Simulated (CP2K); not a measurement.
# C3H9NSi (SMILES CC1[SiH2]N1C): a chain of runs

Wanted: a structure relaxation (MNDOD), then a short trajectory (MNDOD) of C3H9NSi. 

The results are computed with CP2K 2026.2.

3 further runs of the same task are left out: 3 set aside as unsound or not needed.

## Step 1: The system as given

C3H9NSi: 14 atoms, total charge 0, spin state singlet. As SMILES, `CC1[SiH2]N1C`. Geometry: a rough force-field guess. The run starts from this shape.

Bond lengths: C1–C2 1.421 Å, C2–Si3 1.846 Å, C2–N4 1.494 Å, Si3–N4 1.736 Å, N4–C5 1.387 Å, C1–H6 1.154 Å, C1–H7 1.105 Å, C1–H8 1.080 Å, C2–H9 1.043 Å, Si3–H10 1.505 Å, Si3–H11 1.498 Å, C5–H12 1.070 Å, C5–H13 1.130 Å, C5–H14 1.104 Å. Some angles: C1–C2–Si3 118.0°, C1–C2–N4 121.3°, Si3–C2–N4 61.6°, C2–Si3–N4 49.2°, C2–N4–Si3 69.2°, C2–N4–C5 114.6°, Si3–N4–C5 129.3°, C1–C2–H9 114.5°, Si3–C2–H9 114.9°, N4–C2–H9 116.4°.

## Step 2: A structure relaxation at MNDOD (run 1)

File molecule.xyz:

```xyz
14

C     -1.736300     0.553600    -0.507400
C     -0.459100    -0.069500    -0.523700
Si    -0.163800    -1.470800     0.640800
N      0.514500     0.126600     0.592000
C      1.778600     0.533500     0.190200
H     -1.711000     1.589600    -1.014000
H     -2.155700     0.771500     0.491900
H     -2.475800     0.018400    -1.083700
H     -0.052800    -0.197400    -1.475600
H      1.042000    -2.350800     0.449400
H     -0.962300    -1.590100     1.902900
H      2.207900    -0.008800    -0.626000
H      1.718900     1.629700    -0.075500
H      2.442100     0.435200     1.067500
```

File mol.inp:

```
&GLOBAL
 PROJECT_NAME mol
 RUN_TYPE GEO_OPT
 PRINT_LEVEL LOW
&END GLOBAL

&FORCE_EVAL
 METHOD QUICKSTEP
 &DFT
  &QS
   METHOD MNDOD
   EPS_DEFAULT 1.0E-10
   &SE
    &COULOMB
     CUTOFF [angstrom] 50
     RC_RANGE [angstrom] 0
    &END COULOMB
    &EXCHANGE
     CUTOFF [angstrom] 50
     RC_RANGE [angstrom] 0
    &END EXCHANGE
   &END SE
  &END QS
  &POISSON
   PERIODIC NONE
   POISSON_SOLVER ANALYTIC
  &END POISSON
  &SCF
   SCF_GUESS ATOMIC
   EPS_SCF 1.0E-07
   MAX_SCF 100
   ADDED_MOS 4
   &DIAGONALIZATION
    ALGORITHM STANDARD
   &END DIAGONALIZATION
   &MIXING
    METHOD DIRECT_P_MIXING
    ALPHA 0.4
   &END MIXING
  &END SCF
  &PRINT
   &MOMENTS
    PERIODIC F
    REFERENCE COM
    MAX_MOMENT 1
   &END MOMENTS
   &MULLIKEN OFF
   &END MULLIKEN
   &HIRSHFELD OFF
   &END HIRSHFELD
  &END PRINT
 &END DFT
 ! structure
 &SUBSYS
  ! box in angstrom
  &CELL
   ABC 20.9 20 19.4
   PERIODIC NONE
  &END CELL
  &TOPOLOGY
   COORD_FILE_NAME molecule.xyz
   COORD_FILE_FORMAT XYZ
   &CENTER_COORDINATES
   &END CENTER_COORDINATES
  &END TOPOLOGY
 &END SUBSYS
&END FORCE_EVAL

&MOTION
 &GEO_OPT
  OPTIMIZER BFGS
  MAX_ITER 100
  MAX_FORCE 4.5E-04
  RMS_FORCE 3.0E-04
 &END GEO_OPT
 &PRINT
  &TRAJECTORY
   &EACH
    GEO_OPT 1
   &END EACH
  &END TRAJECTORY
  &FORCES ON
   &EACH
    GEO_OPT 1
   &END EACH
  &END FORCES
  &RESTART OFF
  &END RESTART
  &RESTART_HISTORY OFF
  &END RESTART_HISTORY
 &END PRINT
&END MOTION
```

On the command line:

```console
OMP_NUM_THREADS=1 cp2k.psmp mol.inp > mol.out
```

Output:

```text
CP2K| version string:                                       CP2K version 2026.2
[...]
 GLOBAL| Method name                                                        CP2K
[...]
 GLOBAL| Run type                                                        GEO_OPT
[...]
                             - Atoms:                                         14
[...]
                             - Spherical basis functions:                     34
[...]
 Number of electrons:                                                         30
[...]
     1 P_Mix/Diag. 0.40E+00    0.0     0.79739326       -20.1622712241 -2.02E+01
[...]
  *** SCF run converged in    19 steps ***
[...]
 ENERGY| Total FORCE_EVAL ( QS ) energy [hartree]            -29.494583739454676
[...]
 OPT| Step number                                                              0
[...]
 OPT| Total energy [hartree]                                      -29.4945837395
[...]
 OPT| Step number                                                             18
[...]
 OPT| Total energy [hartree]                                      -29.5547583242
[...]
 OPT| Step number                                                             19
[...]
 OPT| Total energy [hartree]                                      -29.5547588035
[...]
 ***                    GEOMETRY OPTIMIZATION COMPLETED                      ***
[...]
    14 DIIS/Diag.  0.36E-07    0.0     0.00000004       -29.5547588035 -7.11E-14
  *** SCF run converged in    14 steps ***
  Core-core repulsion energy [eV]:                           2268.47112272209552
  Core Hamiltonian energy [eV]:                             -1220.31292494321360
  Two-electron integral energy [eV]:                        -3704.76816873679263
  Electronic energy [eV]:                                   -3072.69700931161015
  Total energy [eV]:                                         -804.22588658951418
  Atomic reference energy [eV]:                               805.20239045659036
  Heat of formation [kcal/mol]:                                22.51871591889657
[...]
 SE_DIPOLE| Moment [Debye]         -0.08558300       0.85961814       0.34466061
 SE_DIPOLE| Derivative [a.u.]       0.00000000       0.00000000       0.00000000
 ENERGY| Total FORCE_EVAL ( QS ) energy [hartree]            -29.554758803483068
[...]
```

Wall time 1.3 s (1 thread of Arm Neoverse N1, shared host); peak memory 0.14 GiB.

The path in brief:

| step | energy from the first frame kept (eV) | largest force (eV/Å) |
| --- | --- | --- |
| 1 | 0.0000 | 2.5397 |
| 2 | -0.4074 | 1.3931 |
| 3 | -0.4996 | 0.4052 |
| 4 | -0.5323 | 0.2238 |
| 5 | -0.5463 | 0.1496 |
| 6 | -0.5620 | 0.1594 |
| 7 | -0.5764 | 0.1852 |
| 8 | -0.5906 | 0.1652 |
| 9 | -0.6030 | 0.1701 |
| 10 | -0.6127 | 0.1193 |
| 11 | -0.6174 | 0.0984 |
| 12 | -0.6197 | 0.0653 |
| 13 | -0.6214 | 0.0853 |
| 14 | -0.6236 | 0.0769 |
| 15 | -0.6253 | 0.0934 |
| 16 | -0.6262 | 0.0590 |
| 17 | -0.6264 | 0.0346 |
| 18 | -0.6264 | 0.0102 |
| 19 | -0.6264 | 0.0057 |
| 20 | -0.6264 | 0.0057 |

After the run. Bond lengths: C1–C2 1.524 Å, C2–Si3 1.878 Å, C2–N4 1.517 Å, Si3–N4 1.765 Å, N4–C5 1.443 Å, C1–H6 1.111 Å, C1–H7 1.111 Å, C1–H8 1.112 Å, C2–H9 1.117 Å, Si3–H10 1.408 Å, Si3–H11 1.405 Å, C5–H12 1.119 Å, C5–H13 1.115 Å, C5–H14 1.116 Å. Some angles: C1–C2–Si3 126.1°, C1–C2–N4 117.0°, Si3–C2–N4 61.6°, C2–Si3–N4 49.1°, C2–N4–Si3 69.3°, C2–N4–C5 127.4°, Si3–N4–C5 144.9°, C1–C2–H9 110.1°, Si3–C2–H9 117.9°, N4–C2–H9 115.6°.

## Step 3: A short trajectory at MNDOD (NVE dynamics) (run 2)

File run.py:

```python
import numpy as np
from ase import Atoms
from ase.calculators.cp2k import CP2K
from ase import units
from ase.md.verlet import VelocityVerlet
from ase.md.velocitydistribution import MaxwellBoltzmannDistribution, Stationary, ZeroRotation

atoms = Atoms(['C', 'C', 'Si', 'N', 'C', 'H', 'H', 'H', 'H', 'H', 'H', 'H', 'H', 'H'],
              positions=[(8.751179, 11.002717, 8.966884),
                         (9.956995, 10.071581, 8.956158),
                         (10.371264, 8.784478, 10.259616),
                         (11.068653, 10.374327, 9.942998),
                         (12.291533, 11.098582, 9.691111),
                         (8.987149, 11.982316, 8.499962),
                         (8.362845, 11.206369, 9.987706),
                         (7.923563, 10.546337, 8.380748),
                         (10.283156, 9.876697, 7.906091),
                         (10.996232, 7.573355, 9.905847),
                         (9.634060, 8.581724, 11.438728),
                         (12.910100, 10.663190, 8.866680),
                         (12.072520, 12.157622, 9.417800),
                         (12.913853, 11.099025, 10.617358)])
atoms.set_cell([21.0, 20.6, 19.5])
atoms.center()
inp = """
&FORCE_EVAL
   METHOD QS
   &DFT
      &QS
         METHOD MNDOD
         EPS_DEFAULT 1.0E-10
         &SE
            &COULOMB
               CUTOFF [angstrom] 50
               RC_RANGE [angstrom] 0
            &END COULOMB
            &EXCHANGE
               CUTOFF [angstrom] 50
               RC_RANGE [angstrom] 0
            &END EXCHANGE
         &END SE
      &END QS
      &POISSON
         PERIODIC NONE
         POISSON_SOLVER ANALYTIC
      &END POISSON
      &SCF
         SCF_GUESS ATOMIC
         EPS_SCF 1.0E-07
         MAX_SCF 100
         ADDED_MOS 4
         &DIAGONALIZATION
            ALGORITHM STANDARD
         &END DIAGONALIZATION
         &MIXING
            METHOD DIRECT_P_MIXING
            ALPHA 0.4
         &END MIXING
      &END SCF
      ! extra output
      &PRINT
         &MOMENTS
            PERIODIC F
            REFERENCE COM
            MAX_MOMENT 1
         &END MOMENTS
         &MULLIKEN OFF
         &END MULLIKEN
         &HIRSHFELD OFF
         &END HIRSHFELD
      &END PRINT
   &END DFT
   ! structure
   &SUBSYS
   &END SUBSYS
&END FORCE_EVAL
"""
cp2k = CP2K(command="cp2k.psmp -s", label="molecule", inp=inp, basis_set=None, basis_set_file=None, potential_file=None, pseudo_potential=None, xc=None, cutoff=None, max_scf=None, charge=None, uks=False,
            force_eval_method=None, print_level="LOW", poisson_solver=None, stress_tensor=False)
atoms.calc = cp2k
MaxwellBoltzmannDistribution(atoms, temperature_K=800, rng=np.random.default_rng(7016))
Stationary(atoms)
ZeroRotation(atoms)
dyn = VelocityVerlet(atoms, timestep=0.5 * units.fs, trajectory="md.traj")
def report():
    print(f"{dyn.nsteps:4d} {atoms.get_potential_energy():16.6f} {atoms.get_kinetic_energy():10.6f} {atoms.get_temperature():8.1f}")
dyn.attach(report)
print("step   Epot/eV   Ekin/eV   T/K")
dyn.run(30)
```

On the command line:

```console
OMP_NUM_THREADS=1 python run.py
```

Output:

```text
run.py:81: DeprecationWarning: Use thermalize_momenta
  MaxwellBoltzmannDistribution(atoms, temperature_K=800, rng=np.random.default_rng(7016))
step   Epot/eV   Ekin/eV   T/K
   0      -804.225887   1.445727    798.9
   1      -804.208432   1.428456    789.4
   2      -804.158816   1.379360    762.2
   3      -804.085285   1.306519    722.0
   4      -803.998855   1.220766    674.6
   5      -803.910402   1.132827    626.0
   6      -803.828330   1.051041    580.8
   7      -803.757437   0.980214    541.7
   8      -803.698999   0.921690    509.3
   9      -803.651767   0.874310    483.1
  10      -803.613397   0.835823    461.9
  11      -803.581931   0.804346    444.5
  12      -803.556984   0.779529    430.8
  13      -803.540276   0.763061    421.7
  14      -803.535176   0.758213    419.0
  15      -803.545169   0.768324    424.6
  16      -803.571687   0.794707    439.2
  17      -803.612367   0.834977    461.4
  18      -803.660817   0.882853    487.9
  19      -803.708285   0.929770    513.8
  20      -803.746532   0.967670    534.7
  21      -803.770522   0.991602    548.0
  22      -803.779707   1.000985    553.1
  23      -803.777497   0.999105    552.1
  24      -803.769370   0.991292    547.8
  25      -803.760539   0.982644    543.0
  26      -803.754105   0.976211    539.5
  27      -803.750251   0.972202    537.2
  28      -803.746585   0.968298    535.1
  29      -803.739319   0.960814    530.9
  30      -803.724844   0.946234    522.9
```

molecule.out, shortened:

```text
CP2K| version string:                                       CP2K version 2026.2
[...]
 GLOBAL| Method name                                                        CP2K
[...]
 GLOBAL| Run type                                                   ENERGY_FORCE
[...]
 *** WARNING in qs_kind_types.F:2264 :: Information provided in the input ***
 *** file regarding BASIS for KIND <C> will be ignored!                   ***
 *** WARNING in qs_kind_types.F:2264 :: Information provided in the input ***
 *** file regarding BASIS for KIND <Si> will be ignored!                  ***
 *** WARNING in qs_kind_types.F:2264 :: Information provided in the input ***
 *** file regarding BASIS for KIND <N> will be ignored!                   ***
 *** WARNING in qs_kind_types.F:2264 :: Information provided in the input ***
 *** file regarding BASIS for KIND <H> will be ignored!                   ***
[...]
  *** SCF run converged in    13 steps ***
[...]
     9 DIIS/Diag.  0.22E-06    0.0     0.00000052       -29.5353960514 -8.44E-12
[...]
    15 DIIS/Diag.  0.37E-07    0.0     0.00000002       -29.5353960514 -7.82E-14
  *** SCF run converged in    15 steps ***
  Core-core repulsion energy [eV]:                           2245.75696981394594
  Core Hamiltonian energy [eV]:                             -1217.82814090526108
  Two-electron integral energy [eV]:                        -3663.25565643853042
  Electronic energy [eV]:                                   -3049.45596912452629
  Total energy [eV]:                                         -803.69899931058035
  Atomic reference energy [eV]:                               805.20239045659036
  Heat of formation [kcal/mol]:                                34.66902617943846
[...]
 SE_DIPOLE| Moment [Debye]          0.17785427       0.99567021       0.04251251
 SE_DIPOLE| Derivative [a.u.]       0.00000000       0.00000000       0.00000000
 ENERGY| Total FORCE_EVAL ( QS ) energy [hartree]            -29.535396051418971
[...]
 Number of electrons:                                                         30
[...]
```

Wall time 2.6 s (1 thread of Arm Neoverse N1, shared host); peak memory 0.14 GiB.

Steps, from the record of the run:

| step | potential energy change (eV) | largest force (eV/Å) | temperature (K) |
| --- | --- | --- | --- |
| 0 | 0.0000 | 0.0057 | 799 |
| 2 | 0.0671 | 1.6243 | 762 |
| 4 | 0.2270 | 3.0695 | 675 |
| 6 | 0.3976 | 4.2096 | 581 |
| 8 | 0.5269 | 4.9617 | 509 |
| 10 | 0.6125 | 5.2936 | 462 |
| 12 | 0.6689 | 5.2234 | 431 |
| 14 | 0.6907 | 4.8063 | 419 |
| 16 | 0.6542 | 4.1164 | 439 |
| 18 | 0.5651 | 4.0935 | 488 |
| 20 | 0.4794 | 4.1836 | 535 |
| 22 | 0.4462 | 3.9583 | 553 |
| 24 | 0.4565 | 3.4150 | 548 |
| 26 | 0.4718 | 2.8019 | 539 |
| 28 | 0.4793 | 2.9759 | 535 |
| 30 | 0.5010 | 3.7513 | 523 |

## Step 4: Outcome

```
                                        quantity          value
           run 1, MNDOD: total energy at the end   -29.55476 Eh
                     run 1, MNDOD: dipole moment         0.93 D
                 run 1, MNDOD: heat of formation  22.5 kcal/mol
run 2, MNDOD: potential energy of the last frame   -29.53635 Eh
```

What this shows: The optimisation (run 1, MNDOD) took 19 steps. The run spans only 15 fs, so it is not equilibrated: the temperature averages 517 K over its second half, against 799 K at the start, as kinetic energy flows into the vibrations of a start near a minimum.
